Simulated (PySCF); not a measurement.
# C6H11NO: runs on many settings, part 2 of 3

PySCF 2.14.0. Atoms count from 0. The steps go on from the part before.

**4. Indirect couplings: CAM-B3LYP/def2-SVP**

What the job is given:

```
{"job": {"kind": "j", "xc": "CAM-B3LYP", "basis": "def2-SVP", "scf": {"max_cycle": 86}}, "charge": 0, "multiplicity": 1}
C     -2.303903    -0.145575    -1.414140
C     -1.298367    -0.004268    -0.248548
C     -1.864727     0.751003     0.973634
C     -0.041370    -0.537206    -0.336523
C      1.075819    -0.501540     0.728730
N      2.219381     0.352276     0.274129
C      3.484468    -0.156732     0.039162
O      3.835675    -1.333266     0.223219
H     -1.873922    -0.747632    -2.253642
H     -2.590003     0.866275    -1.806847
H     -3.241446    -0.646375    -1.054836
H     -2.642624     0.122008     1.482881
H     -1.076820     1.011592     1.722257
H     -2.362698     1.698206     0.637215
H      0.258013    -1.051231    -1.279309
H      1.503101    -1.534200     0.870730
H      0.701491    -0.124223     1.721194
H      2.007888     1.343714     0.053169
H      4.199948     0.646702    -0.340159
```

Method: CAM-B3LYP/def2-SVP indirect spin-spin coupling, non-relativistic, gas phase.

Standard output:

```text
final grid: 148544 points
cycle   1  E = -364.5880933069  dE =  6.986e-01  |g| = 8.803e-01  |ddm| = 4.304e+00
cycle   2  E = -364.1978720660  dE =  3.902e-01  |g| = 1.683e+00  |ddm| = 2.444e+00
cycle   3  E = -364.7572728355  dE = -5.594e-01  |g| = 1.123e-01  |ddm| = 1.718e+00
cycle   4  E = -364.7592080429  dE = -1.935e-03  |g| = 7.589e-02  |ddm| = 1.555e-01
cycle   5  E = -364.7604097472  dE = -1.202e-03  |g| = 1.264e-02  |ddm| = 6.020e-02
cycle   6  E = -364.7604492160  dE = -3.947e-05  |g| = 5.437e-03  |ddm| = 1.782e-02
cycle   7  E = -364.7604577692  dE = -8.553e-06  |g| = 1.766e-03  |ddm| = 8.379e-03
cycle   8  E = -364.7604586291  dE = -8.599e-07  |g| = 8.172e-04  |ddm| = 3.303e-03
cycle   9  E = -364.7604588363  dE = -2.072e-07  |g| = 1.866e-04  |ddm| = 1.378e-03
cycle  10  E = -364.7604588467  dE = -1.047e-08  |g| = 6.487e-05  |ddm| = 3.756e-04
cycle  11  E = -364.7604588478  dE = -1.063e-09  |g| = 1.140e-05  |ddm| = 9.837e-05
cycle  12  E = -364.7604588478  dE = -2.626e-11  |g| = 6.127e-06  |ddm| = 2.656e-05
converged SCF energy = -364.7604588478

Indirect spin-spin couplings (Hz)
  i      j    bonds     total        FC       PSO       DSO        SD
  0 C    1 C    1    103.233   103.982    -0.946     0.198         -
  0 C    2 C    2      6.015     6.183    -0.161    -0.006         -
  0 C    3 C    2      1.346     1.570    -0.206    -0.018         -
  0 C    4 C    3      8.902     8.918     0.033    -0.049         -
  0 C    5 N    4      1.115     1.114    -0.011     0.010     0.001
  0 C    8 H    1    173.918   172.520     0.813     0.585         -
  0 C    9 H    1    168.299   166.812     0.903     0.584         -
  0 C   10 H    1    168.707   167.224     0.901     0.583         -
  0 C   11 H    3      1.978     1.987     0.053    -0.062         -
  0 C   12 H    3      8.926     9.070     0.257    -0.401         -
  0 C   13 H    3      3.477     3.438     0.000     0.038         -
  0 C   14 H    3      8.330     8.378    -0.111     0.063         -
  0 C   15 H    4     -1.656    -1.611     0.153    -0.198         -
  0 C   16 H    4     -0.593    -0.522     0.145    -0.216         -
  0 C   18 H    6     -0.170    -0.134     0.088    -0.123         -
  1 C    2 C    1    102.137   102.922    -0.988     0.203         -
  1 C    3 C    1    200.075   208.936    -9.070     0.210         -
  1 C    4 C    2     -0.962    -0.811    -0.150    -0.001         -
  1 C    5 N    3     -5.780    -5.762    -0.042     0.005     0.018
  1 C    6 C    4     -0.154    -0.140     0.027    -0.041         -
  1 C    7 O    5     -0.364    -0.361    -0.025     0.022         -
  1 C    8 H    2     -5.707    -5.433    -0.169    -0.105         -
  1 C    9 H    2    -12.834   -12.819     0.046    -0.061         -
  1 C   10 H    2    -12.749   -12.723     0.034    -0.060         -
  1 C   11 H    2    -14.300   -14.315     0.060    -0.045         -
  1 C   12 H    2     -5.841    -5.599    -0.157    -0.085         -
  1 C   13 H    2    -11.373   -11.306    -0.018    -0.049         -
  1 C   14 H    2     -5.382    -3.693    -1.421    -0.268         -
  1 C   15 H    3     10.544    10.675     0.138    -0.269         -
  1 C   16 H    3      3.596     3.848    -0.342     0.089         -
  1 C   17 H    4     -0.329    -0.354    -0.024     0.049         -
  1 C   18 H    5      0.656     0.704     0.122    -0.171         -
  2 C    3 C    2     -1.372    -1.111    -0.237    -0.024         -
  2 C    4 C    3      7.552     7.675    -0.146     0.023         -
  2 C    5 N    4      1.047     1.042     0.001     0.002     0.002
  2 C    8 H    3      8.792     8.948     0.257    -0.412         -
  2 C    9 H    3      2.362     2.356     0.034    -0.029         -
  2 C   10 H    3      2.691     2.673     0.013     0.005         -
  2 C   11 H    1    169.445   167.940     0.906     0.599         -
  2 C   12 H    1    171.737   170.244     0.860     0.633         -
  2 C   13 H    1    169.480   167.965     0.913     0.602         -
  2 C   14 H    3      9.362     9.587     0.202    -0.427         -
  2 C   15 H    4     -1.222    -1.145     0.106    -0.182         -
  2 C   18 H    6     -0.150    -0.110     0.096    -0.136         -
  3 C    4 C    1    110.509   111.217    -0.940     0.231         -
  3 C    5 N    2      3.522     3.303     0.162    -0.021     0.078
  3 C    6 C    3      1.694     1.687     0.029    -0.022         -
  3 C    7 O    4     -0.754    -0.779     0.015     0.011         -
  3 C    8 H    3      5.620     5.823    -0.313     0.111         -
  3 C    9 H    3     10.867    11.048     0.108    -0.289         -
  3 C   10 H    3     10.954    11.133     0.128    -0.307         -
  3 C   11 H    3     10.976    11.135     0.099    -0.258         -
  3 C   12 H    3      3.980     4.246    -0.321     0.055         -
  3 C   13 H    3      9.712     9.887     0.166    -0.341         -
  3 C   14 H    1    221.905   220.871     0.144     0.890         -
  3 C   15 H    2    -11.507   -11.453    -0.056     0.002         -
  3 C   16 H    2     -3.994    -3.842    -0.098    -0.054         -
  3 C   17 H    3      0.769     0.684     0.014     0.070         -
  3 C   18 H    4     -0.786    -0.734     0.155    -0.207         -
  4 C    5 N    1    -29.109   -28.334    -0.083    -0.100    -0.591
  4 C    6 C    2     -0.782    -0.563    -0.201    -0.018         -
  4 C    7 O    3     -1.778    -2.182     0.403     0.001         -
  4 C    9 H    4     -0.815    -0.745     0.135    -0.205         -
  4 C   10 H    4     -1.671    -1.603     0.132    -0.200         -
  4 C   11 H    4     -1.683    -1.635     0.038    -0.086         -
  4 C   13 H    4     -1.145    -1.059     0.089    -0.176         -
  4 C   14 H    2      1.892     2.000    -0.027    -0.082         -
  4 C   15 H    1    186.762   185.656     0.207     0.899         -
  4 C   16 H    1    186.719   185.516     0.300     0.903         -
  4 C   17 H    2      1.508     1.525     0.333    -0.351         -
  4 C   18 H    3      5.286     5.503     0.246    -0.463         -
  5 N    6 C    1    -38.154   -41.350     3.233    -0.107     0.071
  5 N    7 O    2      5.408     7.322    -3.021    -0.018     1.125
  5 N    9 H    5     -1.971    -1.976    -0.029     0.030     0.004
  5 N   10 H    5     -1.417    -1.426    -0.055     0.071    -0.008
  5 N   11 H    5     -1.605    -1.624    -0.051     0.067     0.003
  5 N   13 H    5     -1.016    -1.023    -0.032     0.031     0.008
  5 N   14 H    3     -1.184    -1.201     0.033    -0.025     0.009
  5 N   15 H    2      3.654     3.875    -0.207    -0.010    -0.003
  5 N   16 H    2      0.495     0.543    -0.073     0.010     0.015
  5 N   17 H    1   -114.835  -112.328    -2.057    -0.393    -0.057
  5 N   18 H    2    -19.291   -19.768     0.387     0.080     0.010
  6 C    7 O    1     18.768     6.425    12.422    -0.079         -
  6 C   14 H    4     -0.168    -0.167    -0.024     0.023         -
  6 C   15 H    3      3.812     4.170    -0.472     0.115         -
  6 C   16 H    3      3.035     3.202     0.138    -0.304         -
  6 C   17 H    2      4.758     6.001    -0.784    -0.459         -
  6 C   18 H    1    249.731   249.175    -0.489     1.045         -
  7 O   15 H    4      0.870     0.662     0.409    -0.201         -
  7 O   16 H    4     -0.978    -1.214     0.108     0.128         -
  7 O   17 H    3      0.851    -0.906     1.349     0.408         -
  7 O   18 H    2     -9.097   -10.879     1.431     0.351         -
  8 H    9 H    2    -11.663   -11.147     1.846    -2.362         -
  8 H   10 H    2    -11.647   -11.124     1.847    -2.369         -
  8 H   11 H    4     -0.723    -0.287     0.932    -1.367         -
  8 H   12 H    4      1.647     2.148     1.103    -1.604         -
  8 H   13 H    4     -0.241     0.212     0.993    -1.446         -
  8 H   14 H    4      0.224    -0.339    -1.285     1.848         -
  8 H   16 H    5     -0.323    -0.016     0.657    -0.964         -
  9 H   10 H    2    -14.965   -14.538     1.854    -2.281         -
  9 H   11 H    4     -2.247    -1.999     0.596    -0.844         -
  9 H   12 H    4     -0.675    -0.280     0.852    -1.248         -
  9 H   13 H    4     -1.084    -1.446    -0.817     1.179         -
  9 H   14 H    4     -2.732    -2.428     0.557    -0.860         -
  9 H   15 H    5      1.508     1.823     0.695    -1.010         -
  9 H   16 H    5     -0.168     0.085     0.564    -0.818         -
 10 H   11 H    4     -1.729    -2.001    -0.644     0.915         -
 10 H   12 H    4     -0.516    -0.061     0.998    -1.454         -
 10 H   13 H    4     -1.327    -1.283     0.146    -0.190         -
 10 H   14 H    4     -2.661    -2.318     0.647    -0.990         -
 10 H   15 H    5      2.295     2.505     0.448    -0.658         -
 10 H   17 H    6     -0.253    -0.049     0.477    -0.681         -
 11 H   12 H    2    -12.285   -11.835     1.782    -2.232         -
 11 H   13 H    2    -15.142   -14.726     1.826    -2.242         -
 11 H   14 H    4     -3.496    -2.993     0.943    -1.447         -
 11 H   15 H    5      1.821     2.005     0.385    -0.569         -
 11 H   16 H    5      0.159     0.104    -0.108     0.163         -
 11 H   17 H    6     -0.263    -0.073     0.472    -0.662         -
 12 H   13 H    2    -11.380   -10.918     1.774    -2.237         -
 12 H   14 H    4     -1.109    -0.518     0.939    -1.531         -
 12 H   16 H    5      0.630    -0.346    -2.285     3.261         -
 12 H   17 H    6      0.278    -0.004    -0.604     0.885         -
 13 H   14 H    4     -2.296    -1.785     0.976    -1.487         -
 13 H   15 H    5      1.254     1.629     0.825    -1.199         -
 13 H   16 H    5     -0.197    -0.048     0.384    -0.533         -
 14 H   15 H    3      3.889     3.751     0.036     0.102         -
 14 H   16 H    3      7.023     7.833     1.565    -2.376         -
 14 H   17 H    4     -0.280    -0.111     0.434    -0.603         -
 15 H   16 H    2    -12.703   -12.392     1.326    -1.637         -
 15 H   17 H    3      6.973     7.886     2.305    -3.218         -
 15 H   18 H    4     -1.473    -0.779     1.122    -1.817         -
 16 H   17 H    3      0.272     0.441     0.585    -0.754         -
 16 H   18 H    4     -0.896    -0.422     1.043    -1.517         -
 17 H   18 H    3     -0.023     0.065    -0.064    -0.024         -
```

It took 1.8 min on 1 thread of Arm Neoverse N1, shared host; peak memory 0.95 GiB.

All coordinates were scaled by 1.03, so these values belong to a distorted geometry and are kept out of the summary. Its HOMO lies at -8.14 eV, against -4.87 eV in step 2 (BLYP/3-21G), a different level, so the two don't compare directly.

[end of part 2 of 3]
